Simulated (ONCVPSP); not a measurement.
# An ONCV potential for F, from input to tests

Aim: build the potential from the settings below, then test how well it stands in for the atom: other configurations, scattering, ghost states and the plane-wave cutoff that it needs.

Method: ONCVPSP 4.0.1, LDA (Perdew-Wang 92), scalar-relativistic.

## Step 1: The atom and the settings

The settings as typed:

| Item | Value |
| --- | --- |
| element | fluorine (F, Z = 9) |
| type | optimised norm-conserving Vanderbilt (ONCV) |
| frozen core | [He] |
| valence charge | 7 |
| reference configuration | 2s2 2p5 |
| partial waves | 2s: rc 0.55 bohr, ncon 4, nbas 8, qcut 14.9 1/bohr, 2 projectors, debl 3.9 Ha; 2p: rc 1.10 bohr, ncon 4, nbas 8, qcut 10.1 1/bohr, 2 projectors, debl 3.9 Ha |
| local potential | polynomial inside 0.50 bohr (lpopt 3, dvloc0 -1 Ha) |
| core correction | Teter function, fcfact 4.25, rcfact 1.3 |

The outer shells as boxes (Hund's rule for the drawing; the calculation is spin-unpolarised):

```
[He] core
2s [↑↓]
2p [↑↓][↑↓][↑ ]
```

The nodes and maxima of the atom's own shells, from an earlier all-electron run, set the scale for the radii.

All-electron outer shells of the reference configuration (LDA (PZ), scalar-relativistic, ld1.x):

| shell | level (eV) | outermost node (bohr) | outermost maximum (bohr) |
| --- | --- | --- | --- |
| 1s | -658.96 | – | 0.12 |
| 2s | -29.65 | 0.24 | 0.77 |
| 2p | -11.29 | – | 0.71 |

## Step 2: The generation run

Contents of F.dat:

```
# ATOM AND REFERENCE CONFIGURATION
# atsym  z   nc   nv     iexc    psfile
  F 9.00    1    2  -001012      upf
#
#   n    l    f
    1    0    2.00
    2    0    2.00
    2    1    5.00
#
# PSEUDOPOTENTIAL AND OPTIMIZATION
# lmax
    1
#
#   l,   rc,      ep,       ncon, nbas, qcut
    0    0.55    0.00    4    8   14.90
    1    1.10    0.00    4    8   10.10
#
# LOCAL POTENTIAL
# lloc, lpopt,  rc(5),   dvloc0
    4    3    0.50   -1.00
#
# VANDERBILT-KLEINMAN-BYLANDER PROJECTORs
# l, nproj, debl
    0    2    3.90
    1    2    3.90
#
# MODEL CORE CHARGE
# icmod, fcfact, rcfact
    3    4.25    1.30
#
# LOG DERIVATIVE ANALYSIS
# epsh1, epsh2, depsh
   -3.00    5.00    0.02
#
# OUTPUT GRID
# rlmax, drl
    6.00    0.01
#
# TEST CONFIGURATIONS
# ncnf
    4
# nvcnf
#   n    l    f
    2
    2    0    2.00
    2    1    4.00
#
    2
    2    0    2.00
    2    1    3.00
#
    2
    2    0    2.00
    2    1    2.00
#
    2
    2    0    1.00
    2    1    5.00
#
```

The run is started by

```console
$ oncvpsp.x < F.dat > F.out
```

The output, F.out (without the consistency checks and plot data):

```text
ONCVPSP  (Optimized Norm-Conservinng Vanderbilt PSeudopotential)
scalar-relativistic version 4.0.1

#   n    l    f        energy (Ha)
    1    0    2.00    -2.4215805E+01
    2    0    2.00    -1.0895829E+00
    2    1    5.00    -4.1509348E-01

Reference configufation results
  iterations    19
  all-electron total energy (Ha)   -9.91888721D+01

Begin loop to  construct optimized pseudo wave functions
and semi-local pseudopoentials for all angular momenta

   Wellstate for l =  0  n =  4
     eigenvalue =   2.8104
     asymptotic potential =   3.3104
     half-point radius =  2.6319

Calculating optimized projector #   1

 for l=   0

    Fraction of norm inside rc  0.129060
    Optimizing pswf for qcut=  14.89 a_B^-1,  ecut= 110.87 Ha
    Residual kinetic energy error=  6.98D-04 Ha

    Energy error per electron        Cutoff
         Ha          eV             Ha
         0.01000     0.27211       36.38
         0.00100     0.02721       99.95
         0.00010     0.00272      517.69
         0.00001     0.00027      630.83

Calculating optimized projector #   2

 for l=   0

    Fraction of norm inside rc  0.025782
    Optimizing pswf for qcut=  14.89 a_B^-1,  ecut= 110.87 Ha
    Residual kinetic energy error=  5.61D-04 Ha

    Energy error per electron        Cutoff
         Ha          eV             Ha
         0.01000     0.27211       42.57
         0.00100     0.02721       88.26
         0.00010     0.00272      589.69
         0.00001     0.00027      794.53

   Wellstate for l =  1  n =  4
     eigenvalue =   3.4849
     asymptotic potential =   3.9849
     half-point radius =  2.5169

Calculating optimized projector #   1

 for l=   1

    Fraction of norm inside rc  0.594245
    Optimizing pswf for qcut=  10.10 a_B^-1,  ecut=  50.97 Ha
    Residual kinetic energy error=  1.51D-04 Ha

    Energy error per electron        Cutoff
         Ha          eV             Ha
         0.01000     0.27211       34.92
         0.00100     0.02721       43.90
         0.00010     0.00272       59.84
         0.00001     0.00027      163.43

Calculating optimized projector #   2

 for l=   1

    Fraction of norm inside rc  0.082101
    Optimizing pswf for qcut=  10.10 a_B^-1,  ecut=  50.97 Ha
    Residual kinetic energy error=  4.97D-04 Ha

    Energy error per electron        Cutoff
         Ha          eV             Ha
         0.01000     0.27211       37.03
         0.00100     0.02721       47.83
         0.00010     0.00272       82.41
         0.00001     0.00027      201.75

Construct Vanderbilt / Kleinmman-Bylander projectors

B matrix Hermiticity error, ll=   0
   1   2   -1.9774E-04

  Orthonormal projector coefficients -7.2911E+01  1.2981E+01

B matrix Hermiticity error, ll=   1
   1   2   -2.2612E-04

  Orthonormal projector coefficients -4.1194E+00 -3.0422E+00

Model core correction analysis
  based on d2Exc/dn_idn_j

d2excae - all-electron derivatives

   -5.259464D-02   -4.621382D-02
   -4.621484D-02   -4.506321D-02

d2excps - pseudofunction derivatives with no core correction

   -5.318856D-02   -4.946560D-02
   -4.946622D-02   -4.779763D-02

rms 2nd derivative error    2.691441E-03

rmatch, rhocmatch    0.3296   18.2296

Teter function model core charge with specified parameters

d2excps - pseudofunction derivatives with core correction

   -5.218345D-02   -4.834158D-02
   -4.834228D-02   -4.645178D-02

rms 2nd derivative error    1.669626E-03

Pseudoatom total energy  -23.970580

Diagnostic tests using Vanderbilt-Kleinman-Bylander pseudopotentials
  1 or more projectors used as specified by nproj input data

   l    rcore       rmatch      e in        delta e   norm test  slope test

   0   0.5513508   0.5680910  -1.0895829   0.0000105   1.0000858   1.0000582
   0   0.5513508   0.5680910   2.8104171   0.0002537   1.0003708   1.0003708

   1   1.1035545   1.1370608  -0.4150935  -0.0000079   1.0000479   1.0000649
   1   1.1035545   1.1370608   3.4849065   0.0000476   1.0001986   1.0001986

 Testing for bound ghosts
   n   l    E NL Schr. Eq   E Basis Diag.   E Cutoff

       0                      -17.993060    853.78  WARNING - GHOST(-)
   1   0       -1.089572       -0.661651    853.78

   2   1       -0.415101       -0.399445    247.83

 Testing for highly-localized positive-energy ghosts
       l    <radius>/rc     E Basis Diag.   E Cutoff

Test configuration 0

   n   l     f        eae           eps        diff
   1   0  2.0000  -24.21580463
   2   0  2.0000   -1.08958287   -1.08957238    1.05D-05
   2   1  5.0000   -0.41509348   -0.41510142   -7.94D-06

    Total energies and differences
      AE_ref= -9.91888721D+01  AE_tst= -9.91888721D+01  dif=  0.00D+00
      PS_ref= -2.39705805D+01  PS_tst= -2.39705805D+01  dif= -3.55D-15
      PSP excitation error=  3.55D-15

Test configuration 1

   n   l     f        eae           eps        diff
   1   0  2.0000  -24.97733168
   2   0  2.0000   -1.73003278   -1.73035069   -3.18D-04
   2   1  4.0000   -1.04586209   -1.04453135    1.33D-03

    Total energies and differences
      AE_ref= -9.91888721D+01  AE_tst= -9.84701333D+01  dif=  7.19D-01
      PS_ref= -2.39705805D+01  PS_tst= -2.32522635D+01  dif=  7.18D-01
      PSP excitation error=  4.22D-04

Test configuration 2

   n   l     f        eae           eps        diff
   1   0  2.0000  -25.93603064
   2   0  2.0000   -2.48476370   -2.48394176    8.22D-04
   2   1  3.0000   -1.80514109   -1.79880383    6.34D-03

    Total energies and differences
      AE_ref= -9.91888721D+01  AE_tst= -9.70546157D+01  dif=  2.13D+00
      PS_ref= -2.39705805D+01  PS_tst= -2.18400843D+01  dif=  2.13D+00
      PSP excitation error=  3.76D-03

Test configuration 3

   n   l     f        eae           eps        diff
   1   0  2.0000  -27.07676834
   2   0  2.0000   -3.33555757   -3.33005121    5.51D-03
   2   1  2.0000   -2.67718527   -2.65889140    1.83D-02

    Total energies and differences
      AE_ref= -9.91888721D+01  AE_tst= -9.48224572D+01  dif=  4.37D+00
      PS_ref= -2.39705805D+01  PS_tst= -1.96194180D+01  dif=  4.35D+00
      PSP excitation error=  1.53D-02

Test configuration 4

   n   l     f        eae           eps        diff
   1   0  2.0000  -24.97478519
   2   0  1.0000   -1.73649635   -1.73678758   -2.91D-04
   2   1  5.0000   -1.04943645   -1.05033784   -9.01D-04

    Total energies and differences
      AE_ref= -9.91888721D+01  AE_tst= -9.77845125D+01  dif=  1.40D+00
      PS_ref= -2.39705805D+01  PS_tst= -2.25661281D+01  dif=  1.40D+00
      PSP excitation error= -9.28D-05
```

Run time: 1.9 s. Hardware: 1 thread, shared host.

All-electron and pseudo partial waves u(r) = r·R(r), from the program's wave files:

```csv
r (bohr),2s AE,2s PS
0.055,-0.3980,0.0611
0.110,-0.4391,0.1271
0.165,-0.3056,0.1986
0.220,-0.0992,0.2783
0.275,0.1241,0.3709
0.330,0.3353,0.4741
0.385,0.5203,0.5811
0.440,0.6740,0.6900
0.495,0.7954,0.7966
0.550,0.8866,0.8865
0.605,0.9511,0.9510
0.660,0.9925,0.9924
0.715,1.0145,1.0144
0.770,1.0207,1.0206
0.825,1.0140,1.0139
0.880,0.9974,0.9973
0.935,0.9730,0.9729
0.990,0.9428,0.9427
1.045,0.9084,0.9084
1.100,0.8712,0.8711
1.155,0.8321,0.8321
1.210,0.7921,0.7920
1.265,0.7517,0.7517
1.320,0.7116,0.7116
1.375,0.6722,0.6721
1.430,0.6336,0.6336
```

Densities times 4π (e/bohr³); a dash where the program caps the true core:

```csv
r (bohr),pseudo valence,true core,model core
0.055,3.161,–,73.51
0.165,8.342,–,48.15
0.275,15.16,45.4,19.88
0.385,19.61,7.334,4.68
0.495,19.99,1.219,0.4787
0.605,17.05,0.2089,0.005971
0.715,12.84,0.03636,0.001627
0.825,9.104,0.006451,8.173e-05
0.935,6.385,0.001159,7.36e-05
1.045,4.517,0.0002106,3.675e-06
1.155,3.203,3.897e-05,7.7e-06
1.265,2.271,7.259e-06,3.53e-07
1.375,1.614,1.348e-06,0
```

## Step 3: The configuration tests of the same run

Energies count from the reference configuration 2s2 2p5; the error is all-electron less pseudo.

| valence configuration | charge | ΔE all-electron (eV) | error AE − PS (meV) |
| --- | --- | --- | --- |
| 2s2 2p4 | +1 | 19.558 | +11 |
| 2s2 2p3 | +2 | 58.076 | +102 |
| 2s2 2p2 | +3 | 118.817 | +416 |
| 2s1 2p5 | +1 | 38.215 | -2.5 |

## Step 4: Does it scatter like the atom?

Taken from the files of the generation run. The phase is arctan(r·R′/R) of the radial function R, unwrapped, with energies in Ha. A pole is an energy at which the radial function vanishes at the test radius. The pseudo phase is shifted by a multiple of π to meet the all-electron one at the reference energy. Levels narrower than the energy grid can be missing from the poles. The last column is the largest difference on the grid between −0.5 and +0.5 Ha.

| channel | radius (bohr) | reference (Ha) | poles AE | poles PS | window around the reference with phases within 0.05 rad (Ha) | largest difference near zero (rad) |
| --- | --- | --- | --- | --- | --- | --- |
| s | 0.56 | -1.09 | none | none | the whole range | 0.000 |
| p | 1.12 | -0.42 | 1.38 | 1.38 | the whole range | 0.000 |

Phases (rad) along the scan:

```csv
E (Ha),s AE,s PS,p AE,p PS
-2.98,0.165,0.166,0.852,0.852
-2.54,0.091,0.091,0.708,0.707
-2.10,0.014,0.014,0.483,0.482
-1.66,-0.065,-0.065,0.132,0.132
-1.22,-0.145,-0.145,-0.334,-0.335
-0.78,-0.224,-0.224,-0.769,-0.769
-0.34,-0.303,-0.303,-1.072,-1.072
0.10,-0.379,-0.379,-1.268,-1.268
0.54,-0.453,-0.453,-1.401,-1.401
0.98,-0.523,-0.523,-1.499,-1.499
1.42,-0.590,-0.590,-1.578,-1.578
1.86,-0.653,-0.652,-1.646,-1.646
2.30,-0.711,-0.711,-1.711,-1.711
2.74,-0.766,-0.766,-1.776,-1.776
3.18,-0.817,-0.817,-1.847,-1.847
3.62,-0.864,-0.864,-1.932,-1.932
4.06,-0.908,-0.908,-2.039,-2.039
4.50,-0.948,-0.948,-2.186,-2.186
4.94,-0.986,-0.986,-2.400,-2.400
```

## Step 5: Plane-wave cutoff and ghosts

From the same output: the cutoffs (Ha) at which the residual kinetic energy of the hardest occupied pseudo-wave falls to 1 and 0.1 mHa per electron are 100 Ha and 518 Ha.

The program's own ghost test: GHOST(-) flagged for s at -489.6 eV; no localised positive-energy state flagged.

Cutoff (Ha) at which the first wave of each channel reaches a given error (Ha per electron):

```csv
error,s,p
1.0e-02,36.4,34.9
3.2e-03,47.8,39.7
1.0e-03,100.0,43.9
3.2e-04,288.3,48.0
1.0e-04,517.7,59.8
3.2e-05,576.6,136.5
1.0e-05,630.8,163.4
```

## Step 6: What came out

| quantity | value |
| --- | --- |
| cutoffs for 1 and 0.1 mHa per electron, occupied waves | 100 Ha and 518 Ha |
| bound ghosts | s at -489.62 eV |
| GHOST(+) flags | none at low energy |
| largest test error (AE − PS) | +416 meV, for 2s2 2p2 |
| largest phase difference near zero energy, channels read | 0.000 rad |
| rms error of d²Exc/dn², without and with the model core | 2.69 and 1.67 mHa |

A bound ghost (s) makes it unfit for use: electrons can fall into a state that the atom doesn't have. The worst unpolarised test, 2s2 2p2, is off by 416 meV on 118.8 eV; by total energies transferability rates as poor. That test lies far up in energy; among those under 40 eV, nearer to bonding, the largest error is 11 meV. It counts as very hard, with 100 Ha needed at the looser tolerance. The tighter tolerance needs 518 Ha, and converged work needs a cutoff nearer that. At the looser tolerance the 2s wave is the slowest; 2p needs 44 Ha. Near zero energy the phases of the channels with partial waves agree within 0.001 rad. These are tests on the free atom; a crystal test is still owed.
